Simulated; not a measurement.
# Zr3F2: from a guess to a relaxed structure

Where does this trial cell of Zr3F2 go when cell and atoms are let free?

Computed with an electronic-structure code (DFT PBE, scalar-relativistic, plane waves, PAW, unless a step's input says otherwise).

2 further runs of the same task are left out: 1 that didn't finish, 1 set aside as unsound or not needed.

### 1 The starting structure

The structure is tetragonal, space group I4/mmm (No. 139). The conventional cell has a = 5.518 Å, b = 5.518 Å, c = 5.191 Å, α = 90.00°, β = 90.00°, γ = 90.00°. Zr (site symmetry -4m2) is surrounded by 2 Zr at 2.60 Å and 4 F at 2.79 Å. Zr (site symmetry 4/mmm) is surrounded by 2 F at 1.71 Å. F (site symmetry 4mm) has 1 Zr at 1.71 Å as nearest neighbours.

As a file:

```xyz
5
Lattice="-2.7589 2.7589 2.5954 2.7589 -2.7589 2.5954 2.7589 2.7589 -2.5954" Properties=species:S:1:pos:R:3 pbc="T T T"
Zr    0.0000    2.7589    1.2977
Zr    2.7589    0.0000    1.2977
Zr    0.0000    0.0000    2.5954
F     0.0000    0.0000    0.8860
F     0.0000    0.0000    4.3048
```

A structure generator made this guess: random cell by space group and Wyckoff sites (I4/mmm, No. 139). Its size is a rough estimate.

### 2 A first look at the guess

Input file input.yaml:

```yaml
crystal:
  lattice:
    - [-2.7588538, 2.7588538, 2.59538322]
    - [2.7588538, -2.7588538, 2.59538322]
    - [2.7588538, 2.7588538, -2.59538322]
  atoms:
    - { symbol: Zr, position: [0.75, 0.25, 0.5] }
    - { symbol: Zr, position: [0.25, 0.75, 0.5] }
    - { symbol: Zr, position: [0.5, 0.5, 0.0] }
    - { symbol: F, position: [0.17068518, 0.17068518, 0.0] }
    - { symbol: F, position: [0.82931482, 0.82931482, 0.0] }
basis:
  ecutwfc: 420
kpoints:
  mp_grid: { grid: [4, 4, 4] }
hamiltonian:
  xc: pbe
scf:
  occupations: { method: gaussian, width: 0.1 }
  lower_state_search: "off"
output:
  forces: true
  stress: true
  eigenvalues: true
```

Started as:

```
$ dft run input.yaml --threads 1 --pin off --max-ram 2560MiB --backend cpu --events-out ev --progress --plain --runs-dir out
```

The log of the run, cut to the lines that bear on the results:

```text
[...]
SCF converged after 7 iterations
Free energy (F): -14162.230914 eV
[...]
E sigma→0 (E₀):  -14162.223453 eV
Entropy (-TS):   -0.014922 eV (-2.984 meV/atom)
Fermi energy:    14.234416 eV
[...]
--- Forces (eV/Å), atoms counted from 1 ---
  atom   1  Zr     0.00000000     0.00000000     0.00000000
  atom   2  Zr     0.00000000    -0.00000000     0.00000000
  atom   3  Zr    -0.00000000     0.00000000    -0.00000000
  atom   4  F      0.00000000     0.00000000    -4.67844403
  atom   5  F     -0.00000000    -0.00000000     4.67844403
[...]
--- Stress (GPa, compression-positive) ---
       14.798716      -0.000000      -0.000000
       -0.000000      14.798716      -0.000000
       -0.000000       0.000000     121.901032
  P = ⅓ Tr σ = 50.4995 GPa (504.995 kbar)
--- Band table (eV; the first three rows and the last of 13) ---
[...]
```

Wall time 2.3 s (1 thread of Arm Neoverse V1, shared host); peak memory 0.33 GiB.

The probe gives pressure 50.5 GPa, largest force 4.68 eV/Å, gap on this mesh none (metal). A cheap, loose relaxation comes first.

(Continued in part 2 of 3.)
